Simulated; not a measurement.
**Hf3OF3: a trial structure relaxed**

Aim: relax a trial structure of Hf3OF3 and see where it ends.

Method: DFT PBE, scalar-relativistic, plane waves, PAW.

## Step 1: Starting point

Symmetry: Pm-3m, No. 221, cubic system. Conventional cell: a = 4.365 Å, b = 4.365 Å, c = 4.365 Å, α = 90.00°, β = 90.00°, γ = 90.00°. Hf (site symmetry 4/mmm) has 2 O at 2.18 Å and 4 F at 2.18 Å as nearest neighbours. Around O (site symmetry m-3m) lie 6 Hf at 2.18 Å. F (site symmetry 4/mmm) has 4 Hf at 2.18 Å as nearest neighbours.

As a file:

```cif
data_structure
_symmetry_space_group_name_H-M 'Pm-3m'
_symmetry_Int_Tables_number 221
_cell_length_a 4.3649
_cell_length_b 4.3649
_cell_length_c 4.3649
_cell_angle_alpha 90.000
_cell_angle_beta 90.000
_cell_angle_gamma 90.000
_cell_volume 83.16
loop_
_atom_site_label
_atom_site_type_symbol
_atom_site_symmetry_multiplicity
_atom_site_Wyckoff_symbol
_atom_site_fract_x
_atom_site_fract_y
_atom_site_fract_z
_atom_site_occupancy
Hf1 Hf 3 c 0.50000 0.00000 0.50000 1
O1 O 1 b 0.50000 0.50000 0.50000 1
F1 F 3 d 0.00000 0.50000 0.00000 1
```

The cell is invented: species swapped into a database cell of Mg3NF3 (Pm-3m, No. 221), with Hf on the Mg sites and O on the N sites. Lengths come from tabulated atomic sizes and are only a guess.

## Step 2: A first look at the guess

Input file input.yaml:

```yaml
crystal:
  lattice:
    - [4.36490216, 0.0, 0.0]
    - [0.0, 4.36490216, 0.0]
    - [0.0, 0.0, 4.36490216]
  atoms:
    - { symbol: Hf, position: [0.5, 0.0, 0.5] }
    - { symbol: Hf, position: [0.5, 0.5, 0.0] }
    - { symbol: Hf, position: [0.0, 0.5, 0.5] }
    - { symbol: O, position: [0.5, 0.5, 0.5] }
    - { symbol: F, position: [0.0, 0.5, 0.0] }
    - { symbol: F, position: [0.0, 0.0, 0.5] }
    - { symbol: F, position: [0.5, 0.0, 0.0] }
basis:
  ecutwfc: 420
kpoints:
  mp_grid: { grid: [4, 4, 4] }
hamiltonian:
  xc: pbe
scf:
  occupations: { method: gaussian, width: 0.1 }
  lower_state_search: "off"
output:
  forces: true
  stress: true
  eigenvalues: true
```

The run is started by

```bash
$ dft run input.yaml --threads 1 --pin off --max-ram 2048MiB --backend cpu --events-out ev --progress --plain --runs-dir out
```

Standard output, cut to the lines that bear on the results:

```text
Warning: RAYON_NUM_THREADS=1 ignored (pool sized by the plan → 1); use --threads N
[...]
Pseudopotentials: kind: paw
Pseudopotential: Hf, paw, valence charge 26, recommended cutoff 420 eV (normal), Hf.paw
Pseudopotential: O, paw, valence charge 6, recommended cutoff 420 eV (normal), O.paw
Pseudopotential: F, paw, valence charge 7, recommended cutoff 420 eV (normal), F.paw
Functional definition: PBE
[...]
Crystal: 7 atoms, lattice volume = 83.162 Å³
Basis set: ecut = 420 eV, 1647 PW (Γ), exchange–correlation on 60×60×60 points (8 copies of the dense FFT grid, shifted against one another)
Bands: 63, of which v1, the nominal top of the filled ones, is band 53 counted from 1 (52 counted from 0)
Symmetry: 48 space group operations
[...]
Free energy (F): -50155.959200 eV
[...]
E sigma→0 (E₀):  -50155.944895 eV
Entropy (-TS):   -0.028611 eV (-4.087 meV/atom)
Fermi energy:    21.559552 eV
[...]
--- Forces (eV/Å), atoms counted from 1 ---
  atom   1  Hf     0.00000000    -0.00000000     0.00000000
  atom   2  Hf    -0.00000000    -0.00000000     0.00000000
  atom   3  Hf     0.00000000     0.00000000     0.00000000
  atom   4  O     -0.00000000    -0.00000000     0.00000000
  atom   5  F      0.00000000    -0.00000000     0.00000000
  atom   6  F      0.00000000    -0.00000000     0.00000000
  atom   7  F      0.00000000    -0.00000000     0.00000000
[...]
--- Stress (GPa, compression-positive) ---
       32.414221       0.000000       0.000000
        0.000000      32.414221       0.000000
        0.000000      -0.000000      32.414221
  P = ⅓ Tr σ = 32.4142 GPa (324.142 kbar)
--- Band table (eV; the first three rows and the last of 10) ---
[...]
```

Wall time 3.2 s (1 thread of AMD EPYC 7R43 (Zen 3), shared host); peak memory 0.43 GiB.

The probe gives pressure 32.4 GPa, largest force 0.00 eV/Å, gap on this mesh none (metal). A cheap, loose relaxation comes first.

## Step 3: A loose first relaxation

input.yaml: that of step 2 with these lines changed.

```diff
@@ -26 +26,6 @@
   eigenvalues: true
+relax:
+  adjacent_minimum: "off"
+  f_tol: 0.04
+  max_steps: 70
+  cell: { stress_tol: 0.4 }
```

The run is started by

```bash
$ dft run input.yaml --threads 1 --pin off --max-ram 2048MiB --backend cpu --events-out ev --progress --plain --runs-dir out
```

Standard output:

```text
Warning: RAYON_NUM_THREADS=1 ignored (pool sized by the plan → 1); use --threads N
Engine: dft, x86_64-unknown-linux-gnu
[... 5 set-up lines as earlier in the session ...]
  parameter kappa = 0.804
  parameter beta = 0.06672455060314922
  exchange = pbe_x(kappa = kappa, mu = beta*pi^2/3)
  correlation = pbe_c(beta = beta)
Crystal: 7 atoms, lattice volume = 83.162 Å³
Basis set: ecut = 420 eV, 1647 PW (Γ), exchange–correlation on 60×60×60 points (8 copies of the dense FFT grid, shifted against one another)
Bands: 63, of which v1, the nominal top of the filled ones, is band 53 counted from 1 (52 counted from 0)
[... 1 set-up line as earlier in the session ...]
Space group: Pm-3m (ITA 221), of the structure as read, at distance tolerance 4.4e-5 Å
k-points: 10 of 64
Non-local potential: Hf, projectors of the file, l = 0: 3, l = 1: 2, l = 2: 2, l = 3: 3
Non-local potential: O, projectors of the file, l = 0: 2, l = 1: 2, l = 2: 1
Non-local potential: F, projectors of the file, l = 0: 2, l = 1: 2, l = 2: 1
PAW form: soft (Blöchl's): semilocal exchange-correlation on the pseudo side does not see the compensation charge
PAW one-centre angular grid: Hf, 590 points (default); XC on 64 Gauss nodes
PAW one-centre angular grid: O, 110 points (default); XC on 64 Gauss nodes
PAW one-centre angular grid: F, 110 points (default); XC on 64 Gauss nodes
Initial density: superposition of atomic densities (neutral atoms: chi_scale 0, normalization atom), corrected by the library's trained network
Initial wavefunctions: pseudopotential atomic-orbital guess
Functional: x = pbe(κ = 0.804, μ = 0.2195149727645171), c = pbe(β = 0.06672455060314922)
SCF iter   1: F=—  HF=-50156.044989 eV  |F-HF|=—  |Δ(HF+E_count)|=         —  Δρ=1.73e-2  dr2=2.72e-1  ethr=1.77e-3  ⟨swp⟩=4.8  Hψ=1940  notcnv=0
preconditioner: auto → LDOS  [metal: Δε(μ)=0.047 eV  Ē_g=18.518 eV  σ=0.100 eV  W_gap=0.25  n_scr=26 (ndim 8)  ℏωp=40.5 eV  f_vac=0.076  D(μ)=5.88/eV (n_scr^D=80)  β→1.0]
SCF iter   2: F=—  HF=-50155.962903 eV  |F-HF|=—  |Δ(HF+E_count)|=   8.21e-2  Δρ=6.85e-3  dr2=2.83e-2  ethr=2.59e-4  ⟨swp⟩=2.3  Hψ=1128  notcnv=0  defer=31
SCF iter   3: F=—  HF=-50155.963195 eV  |F-HF|=—  |Δ(HF+E_count)|=   2.93e-4  Δρ=3.09e-3  dr2=6.73e-3  ethr=2.69e-5  ⟨swp⟩=2.0  Hψ=1138  notcnv=0  defer=31
SCF iter   4: F=—  HF=-50155.961744 eV  |F-HF|=—  |Δ(HF+E_count)|=   1.45e-3  Δρ=1.53e-3  dr2=2.01e-3  ethr=6.41e-6  ⟨swp⟩=2.0  Hψ=1122  notcnv=0  defer=31
SCF iter   5: F=—  HF=-50155.961120 eV  |F-HF|=—  |Δ(HF+E_count)|=   6.24e-4  Δρ=7.49e-4  dr2=3.27e-4  ethr=1.92e-6  ⟨swp⟩=2.0  Hψ=1123  notcnv=0  defer=31
SCF iter   6: F=—  HF=-50155.961016 eV  |F-HF|=—  |Δ(HF+E_count)|=   1.04e-4  Δρ=2.35e-4  dr2=3.58e-5  ethr=3.12e-7  ⟨swp⟩=2.0  Hψ=1062  notcnv=0  defer=31
SCF iter   7: F=—  HF=-50155.959198 eV  |F-HF|=—  |Δ(HF+E_count)|=   1.82e-3  Δρ=7.44e-5  dr2=2.04e-6  ethr=3.41e-8  ⟨swp⟩=2.0  Hψ=1130  notcnv=0  defer=31
SCF iter   8: F=-50155.959200 eV  HF=-50155.959200 eV  |F-HF|=4.93e-9  |Δ(HF+E_count)|=   1.74e-6  Δρ=1.42e-5  dr2=8.65e-8  ethr=9.52e-11  ⟨swp⟩=8.8  Hψ=3160  notcnv=0
SCF 1 converged in 8 iterations: F = -50155.959200 eV  dr2 = 8.65e-8
relax step   1: F+E_penalty+E_count = -50155.95919992 eV  Δ(F+E_penalty+E_count) = +0.000e0 eV  max|allowed force component| = 5.334e-29 eV/Å  Δτ_max = 0.0000 Å  P = +32.414 GPa  Ω = 83.162 Å³  (8 SCF iters, dr2 threshold 1.00e-7 eV, accepted)
Crystal: 7 atoms, lattice volume = 95.927 Å³
Basis set: ecut = 420 eV, 1863 PW (Γ), exchange–correlation on 60×60×60 points (8 copies of the dense FFT grid, shifted against one another)
Initial density: handed on by an earlier stage of this run
Initial wavefunctions: those handed on with the density
iter 1 solved again at ethr=1.65e-3 eV; its pass at ethr=3.10e-3 eV (dr2=1.73e0 eV) is discarded
SCF iter   1: F=—  HF=-50157.808280 eV  |F-HF|=—  |Δ(HF+E_count)|=         —  Δρ=3.11e-2  dr2=1.73e0  ethr=1.65e-3  ⟨swp⟩=1.0  Hψ=3324  notcnv=0
preconditioner: auto → LDOS  [insulator: Δε(μ)=0.192 eV  Ē_g=17.936 eV  σ=0.100 eV  W_gap=0.61  n_scr=32 (ndim 8)  ℏωp=37.7 eV  f_vac=0.101  D(μ)=8.41/eV (n_scr^D=92)  ε∞_Penn≈5.4  β→1.0]
SCF iter   2: F=—  HF=-50157.323111 eV  |F-HF|=—  |Δ(HF+E_count)|=   4.85e-1  Δρ=1.87e-2  dr2=3.70e-1  ethr=1.65e-3  ⟨swp⟩=2.3  Hψ=848  notcnv=0
SCF iter   3: F=—  HF=-50157.308743 eV  |F-HF|=—  |Δ(HF+E_count)|=   1.44e-2  Δρ=7.42e-3  dr2=6.61e-2  ethr=3.53e-4  ⟨swp⟩=2.0  Hψ=1182  notcnv=0  defer=19
SCF iter   4: F=—  HF=-50157.299196 eV  |F-HF|=—  |Δ(HF+E_count)|=   9.55e-3  Δρ=3.75e-3  dr2=8.33e-3  ethr=6.30e-5  ⟨swp⟩=2.0  Hψ=1216  notcnv=0  defer=19
SCF iter   5: F=—  HF=-50157.287639 eV  |F-HF|=—  |Δ(HF+E_count)|=   1.16e-2  Δρ=1.12e-3  dr2=1.25e-3  ethr=7.93e-6  ⟨swp⟩=3.4  Hψ=1380  notcnv=0  defer=21
SCF iter   6: F=—  HF=-50157.288138 eV  |F-HF|=—  |Δ(HF+E_count)|=   4.99e-4  Δρ=3.10e-4  dr2=7.23e-5  ethr=1.19e-6  ⟨swp⟩=2.0  Hψ=985  notcnv=0  defer=21
SCF iter   7: F=—  HF=-50157.289036 eV  |F-HF|=—  |Δ(HF+E_count)|=   8.97e-4  Δρ=1.14e-4  dr2=8.69e-6  ethr=6.88e-8  ⟨swp⟩=2.0  Hψ=1148  notcnv=0  defer=21
SCF iter   8: F=-50157.289040 eV  HF=-50157.289040 eV  |F-HF|=2.55e-7  |Δ(HF+E_count)|=   4.34e-6  Δρ=1.93e-5  dr2=4.19e-7  ethr=6.67e-10  ⟨swp⟩=8.3  Hψ=3281  notcnv=0
SCF 2 converged in 8 iterations: F = -50157.289040 eV  dr2 = 4.19e-7
relax step   2: F+E_penalty+E_count = -50157.28904011 eV  Δ(F+E_penalty+E_count) = -1.330e0 eV  max|allowed force component| = 1.645e-29 eV/Å  Δτ_max = 0.0000 Å  P = +5.207 GPa  Ω = 95.927 Å³  energy of the carried Pulay correction = -4.673e-2 eV  (8 SCF iters, dr2 threshold 7.00e-7 eV, accepted)
Crystal: 7 atoms, lattice volume = 98.826 Å³
Basis set: ecut = 420 eV, 1935 PW (Γ), exchange–correlation on 60×60×60 points (8 copies of the dense FFT grid, shifted against one another)
iter 1 solved again at ethr=5.60e-5 eV; its pass at ethr=3.10e-3 eV (dr2=5.88e-2 eV) is discarded
SCF iter   1: F=—  HF=-50157.344732 eV  |F-HF|=—  |Δ(HF+E_count)|=         —  Δρ=5.83e-3  dr2=5.98e-2  ethr=5.60e-5  ⟨swp⟩=1.0  Hψ=2746  notcnv=0
preconditioner: auto → LDOS  [metal: Δε(μ)=0.058 eV  Ē_g=17.808 eV  σ=0.100 eV  W_gap=0.29  n_scr=32 (ndim 8)  ℏωp=37.2 eV  f_vac=0.081  D(μ)=6.90/eV (n_scr^D=80)  β→1.0]
SCF iter   2: F=—  HF=-50157.327917 eV  |F-HF|=—  |Δ(HF+E_count)|=   1.68e-2  Δρ=2.84e-3  dr2=7.64e-3  ethr=5.60e-5  ⟨swp⟩=2.0  Hψ=788  notcnv=0
SCF iter   3: F=—  HF=-50157.326861 eV  |F-HF|=—  |Δ(HF+E_count)|=   1.06e-3  Δρ=1.40e-3  dr2=1.63e-3  ethr=7.28e-6  ⟨swp⟩=2.0  Hψ=1162  notcnv=0
SCF iter   4: F=—  HF=-50157.326652 eV  |F-HF|=—  |Δ(HF+E_count)|=   2.09e-4  Δρ=4.60e-4  dr2=1.76e-4  ethr=1.55e-6  ⟨swp⟩=2.0  Hψ=997  notcnv=0
SCF iter   5: F=—  HF=-50157.328044 eV  |F-HF|=—  |Δ(HF+E_count)|=   1.39e-3  Δρ=1.54e-4  dr2=1.39e-5  ethr=1.67e-7  ⟨swp⟩=2.0  Hψ=1149  notcnv=0
SCF iter   6: F=—  HF=-50157.328039 eV  |F-HF|=—  |Δ(HF+E_count)|=   4.30e-6  Δρ=4.98e-5  dr2=1.89e-6  ethr=1.32e-8  ⟨swp⟩=2.0  Hψ=1144  notcnv=0
SCF iter   7: F=-50157.328040 eV  HF=-50157.328040 eV  |F-HF|=6.46e-8  |Δ(HF+E_count)|=   5.74e-7  Δρ=1.67e-5  dr2=2.22e-7  ethr=6.67e-10  ⟨swp⟩=7.9  Hψ=2743  notcnv=0
SCF 3 converged in 7 iterations: F = -50157.328040 eV  dr2 = 2.22e-7
relax step   3: F+E_penalty+E_count = -50157.32804012 eV  Δ(F+E_penalty+E_count) = -3.900e-2 eV  max|allowed force component| = 1.525e-29 eV/Å  Δτ_max = 0.0000 Å  P = +0.244 GPa  Ω = 98.826 Å³  energy of the carried Pulay correction = -5.644e-2 eV  (7 SCF iters, dr2 threshold 7.00e-7 eV, accepted)
[... 13 lines left out ...]
relax step   4: F+E_penalty+E_count = -50157.48932746 eV  Δ(F+E_penalty+E_count) = -1.613e-1 eV  max|allowed force component| = 1.037e-29 eV/Å  Δτ_max = 0.0000 Å  P = +2.732 GPa  Ω = 98.826 Å³  stress off target by 2.73e0 GPa  SCF on the basis re-selected at this cell (its energy is not comparable with the rows above)  (8 SCF iters)
[... 11 lines left out ...]
relax step   5: F+E_penalty+E_count = -50157.50024169 eV  Δ(F+E_penalty+E_count) = -1.091e-2 eV  max|allowed force component| = 2.993e-29 eV/Å  Δτ_max = 0.0000 Å  P = +0.486 GPa  Ω = 100.481 Å³  energy of the carried Pulay correction = -5.545e-3 eV  (6 SCF iters, dr2 threshold 7.00e-7 eV, accepted)
[... 9 lines left out ...]
relax step   6: F+E_penalty+E_count = -50157.49942034 eV  Δ(F+E_penalty+E_count) = +8.214e-4 eV  max|allowed force component| = 3.783e-29 eV/Å  Δτ_max = 0.0000 Å  P = -0.005 GPa  Ω = 100.862 Å³  energy of the carried Pulay correction = -6.936e-3 eV  (5 SCF iters, dr2 threshold 5.89e-7 eV, accepted)
iter 1 solved again at ethr=1.06e-7 eV; its pass at ethr=3.10e-3 eV (dr2=1.11e-4 eV) is discarded
SCF iter   1: F=—  HF=-50157.505565 eV  |F-HF|=—  |Δ(HF+E_count)|=         —  Δρ=1.97e-4  dr2=5.73e-6  ethr=1.06e-7  ⟨swp⟩=3.7  Hψ=3860  notcnv=0
preconditioner: auto → LDOS  [metal: Δε(μ)=0.074 eV  Ē_g=17.722 eV  σ=0.100 eV  W_gap=0.40  n_scr=32 (ndim 8)  ℏωp=36.8 eV  f_vac=0.091  D(μ)=6.53/eV (n_scr^D=80)  β→1.0]
SCF iter   2: F=—  HF=-50157.505987 eV  |F-HF|=—  |Δ(HF+E_count)|=   4.21e-4  Δρ=7.67e-5  dr2=3.67e-6  ethr=5.46e-9  ⟨swp⟩=2.1  Hψ=1168  notcnv=0
SCF iter   3: F=—  HF=-50157.505985 eV  |F-HF|=—  |Δ(HF+E_count)|=   1.61e-6  Δρ=1.97e-5  dr2=1.65e-7  ethr=3.50e-9  ⟨swp⟩=2.0  Hψ=1153  notcnv=0
SCF iter   4: F=—  HF=-50157.505985 eV  |F-HF|=—  |Δ(HF+E_count)|=   6.77e-8  Δρ=6.38e-6  dr2=1.29e-8  ethr=1.57e-10  ⟨swp⟩=2.5  Hψ=1229  notcnv=0
SCF iter   5: F=-50157.505985 eV  HF=-50157.505985 eV  |F-HF|=2.64e-9  |Δ(HF+E_count)|=   2.32e-8  Δρ=1.79e-6  dr2=1.17e-9  ethr=4.27e-12  ⟨swp⟩=6.1  Hψ=2789  notcnv=0
SCF 7 converged in 5 iterations: F = -50157.505985 eV  dr2 = 1.17e-9
relax step   7: F+E_penalty+E_count = -50157.50598500 eV  Δ(F+E_penalty+E_count) = -6.565e-3 eV  max|allowed force component| = 1.114e-29 eV/Å  Δτ_max = 0.0000 Å  P = +0.016 GPa  Ω = 100.862 Å³  stress off target by 1.64e-2 GPa  SCF on the basis re-selected at this cell (its energy is not comparable with the rows above)  (5 SCF iters)
basis re-selected at this cell: Δ(F+E_penalty+E_count) = -6.565e-3 eV, ΔP = +0.021 GPa vs the last step (what re-selecting the basis moved, of the pressure what is left beyond the Pulay correction that the steps carried, after the strain that the cell walked since its last selection, with what the two solves' SCF thresholds leave and, on support functions, any second-order correction that the steps lacked; it is no measure of the basis error at this ecutwfc). This SCF's stress stands 1.64e-2 GPa from its target on what of the cell is left free (relax.cell.stress_tol is 4.00e-1 GPa) and its largest allowed force component is 1.11e-29 eV/Å (relax.f_tol is 4.00e-2 eV/Å): within both
SCF converged after 5 iterations
Free energy (F): -50157.505985 eV
Harris-Foulkes:  -50157.505985 eV  (|F-HF|=2.64e-9)
Internal energy: -50157.473358 eV  (E = F + TS)
E sigma→0 (E₀):  -50157.489671 eV
Entropy (-TS):   -0.032627 eV (-4.661 meV/atom)
Fermi energy:    17.259591 eV
--- Per-component energies (eV) ---
  E_band       = -161.798574
  E_kinetic    = 2065.199174
  E_local      = -19071.819257  (includes V_loc(G=0)·N_el)
  E_nonlocal   = -3467.653371
  E_hartree    = 8728.972137
  E_xc         = -1209.899114
  E_vxc        = -1195.887932  (∫ρ·V_xc dr)
  E_paw        = -21535.426543  (= ΣΔE_a)
  E_vpaw       = 4050.410345  (= ΣTr[D̂ρ^β])
  E_aug_tail   = 0.008514  (compensation charges beyond the density's cutoff)
  E_ewald      = -15666.854897
  E_smearing   = -0.032627  (= −TS)
  E_closure    = -0.000000  (closes the sum)
  Σ components = -50157.505985   (vs F -50157.505985, Δ=0.00e0)
--- Forces (eV/Å), atoms counted from 1 ---
  atom   1  Hf     0.00000000     0.00000000     0.00000000
  atom   2  Hf     0.00000000    -0.00000000    -0.00000000
  atom   3  Hf    -0.00000000    -0.00000000     0.00000000
  atom   4  O      0.00000000     0.00000000     0.00000000
  atom   5  F      0.00000000    -0.00000000     0.00000000
  atom   6  F     -0.00000000    -0.00000000    -0.00000000
  atom   7  F     -0.00000000     0.00000000     0.00000000
  max |Σ_I F_I| component: 1.04e-29 eV/Å
--- Stress (GPa, compression-positive) ---
        0.016433       0.000000       0.000000
        0.000000       0.016433      -0.000000
        0.000000      -0.000000       0.016433
  P = ⅓ Tr σ = 0.0164 GPa (0.164 kbar)
--- Band table (eV; the first three rows and the last of 10) ---
  k-point 0: bands = ["-46.5996", "-46.5609", "-46.5609", "-15.4937", "-15.4937", "-15.4937", "-15.3030", "-15.3030", "-15.3030", "-15.0618", "-15.0618", "-15.0618", "-10.2327", "-10.0967", "-10.0967", "-4.6346", "3.3928", "3.3928", "3.3928", "3.4121", "3.4121", "3.4121", "3.4634", "3.4634", "3.4634", "3.4855", "3.4855", "3.4855", "3.4904", "3.5052", "3.5052", "3.5052", "3.5157", "3.5157", "3.5157", "3.5309", "3.5309", "8.0446", "8.0446", "8.0446", "8.4438", "8.4438", "8.4438", "9.1630", "9.1630", "9.1630", "10.5811", "10.5811", "10.5811", "14.1913", "14.1913", "14.1913", "14.2483", "17.8933", "17.8933", "18.0148", "18.0148", "18.0148", "19.0536", "19.4483", "19.4483", "20.2307", "21.3357"]
  k-point 1: bands = ["-46.5946", "-46.5658", "-46.5608", "-15.4906", "-15.4629", "-15.4629", "-15.3566", "-15.3131", "-15.3131", "-15.1475", "-15.0833", "-15.0833", "-10.1607", "-10.0335", "-9.9696", "-4.4851", "3.3976", "3.3976", "3.4065", "3.4117", "3.4117", "3.4273", "3.4680", "3.4680", "3.4709", "3.4857", "3.4861", "3.4861", "3.4953", "3.5047", "3.5047", "3.5090", "3.5131", "3.5131", "3.5146", "3.5254", "3.5308", "7.5966", "7.9133", "8.0635", "8.0635", "8.3733", "8.3733", "8.9872", "9.0684", "9.0684", "9.6818", "10.4037", "10.4037", "14.3623", "15.0494", "15.0494", "15.0874", "17.5966", "17.8721", "18.2024", "18.2024", "18.3648", "19.1893", "19.5675", "19.8087", "19.8087", "19.9351"]
  k-point 2: bands = ["-46.5865", "-46.5737", "-46.5607", "-15.4764", "-15.4197", "-15.4197", "-15.4083", "-15.3342", "-15.3342", "-15.2414", "-15.1062", "-15.1062", "-10.1412", "-9.9188", "-9.8427", "-4.3303", "3.4057", "3.4057", "3.4078", "3.4078", "3.4224", "3.4484", "3.4729", "3.4729", "3.4781", "3.4860", "3.4882", "3.4882", "3.5024", "3.5024", "3.5032", "3.5076", "3.5106", "3.5106", "3.5167", "3.5180", "3.5308", "7.1493", "7.4328", "8.0907", "8.0907", "8.2963", "8.2963", "8.7265", "8.9763", "8.9763", "9.1161", "10.2636", "10.2636", "14.5728", "16.1307", "16.4960", "16.4960", "17.0463", "17.1634", "17.6596", "17.6596", "18.8481", "18.9004", "18.9004", "19.2919", "19.3439", "20.6308"]
  k-point 9: bands = ["-46.5734", "-46.5734", "-46.5734", "-15.7061", "-15.7061", "-15.7061", "-15.6760", "-15.1479", "-15.1479", "-15.1479", "-15.0032", "-15.0032", "-9.6469", "-9.6469", "-9.6469", "-3.7577", "3.4386", "3.4386", "3.4386", "3.4405", "3.4405", "3.4405", "3.4708", "3.4708", "3.4883", "3.4883", "3.4883", "3.5156", "3.5156", "3.5219", "3.5219", "3.5219", "3.5257", "3.5314", "3.5314", "3.5314", "3.5323", "6.6770", "6.6770", "6.6770", "7.4187", "7.4187", "7.4187", "7.6023", "8.8082", "8.8082", "8.8082", "9.3035", "9.3035", "17.0150", "17.6546", "17.6546", "17.6546", "18.8971", "18.8971", "18.8971", "19.4494", "19.4494", "20.0450", "20.0450", "20.0450", "20.3630", "21.9411"]
--- Relaxed structure (5 steps of the walk, 5 accepted, 2 SCFs on fresh bases) ---
  F+E_penalty+E_count = -50157.50598500 eV   max|allowed force component| = 1.114e-29 eV/Å   (the final SCF, on the basis selected at the relaxed cell)
  cell:  # Å, volume = 100.8617 Å³
    - [4.654883008300052, 3.627168061929293e-33, -1.0432120532097526e-33]
    - [3.627168061929293e-33, 4.654883008300052, 0.0]
    - [-2.0703746902162785e-33, 0.0, 4.654883008300052]
  atoms:
    - { symbol: Hf, position: [0.5, 1.5840322568859286e-36, 0.5] }
    - { symbol: Hf, position: [0.5, 0.5, -1.5594099938565783e-37] }
    - { symbol: Hf, position: [6.894233657084797e-37, 0.5, 0.5] }
    - { symbol: O, position: [0.5, 0.5, 0.5] }
    - { symbol: F, position: [1.062861022155185e-36, 0.5, 1.3131873632415969e-37] }
    - { symbol: F, position: [1.0054090750135316e-36, 2.0518552549757564e-37, 0.5] }
    - { symbol: F, position: [0.5, 2.6263747265278807e-37, 7.386678918403498e-38] }
```

Wall time 24 s (1 thread of AMD EPYC 7R43 (Zen 3), shared host); peak memory 0.43 GiB.

The steps of the relaxation:

```csv
step,energy from step 1 (eV/cell),largest force component (eV/Å),pressure (GPa),volume (Å³)
1,0.0000,0.0000,32.41,83.16
2,-1.3298,0.0000,5.21,95.93
3,-1.3688,0.0000,0.24,98.83
4,-1.5301,0.0000,2.73,98.83
5,-1.5410,0.0000,0.49,100.48
6,-1.5402,0.0000,0.00,100.86
7,-1.5468,0.0000,0.02,100.86
```

Step 1 is the start. Steps 4, 7 each repeat the geometry before them on a plane-wave basis chosen anew, so the energy can jump there without any move.

|  | before | after | change |
| --- | --- | --- | --- |
| a (Å) | 4.365 | 4.655 | +6.6 % |
| b (Å) | 4.365 | 4.655 | +6.6 % |
| c (Å) | 4.365 | 4.655 | +6.6 % |
| volume (Å³/atom) | 11.88 | 14.41 | +21.3 % |
| shortest distance (Å) | 2.182 | 2.327 | +6.6 % |
| space group (0.01 Å) | Pm-3m | Pm-3m | same |

The run keeps the 48 symmetry operations of the start, so it could not have lowered the symmetry.

(Continued in part 2 of 2.)
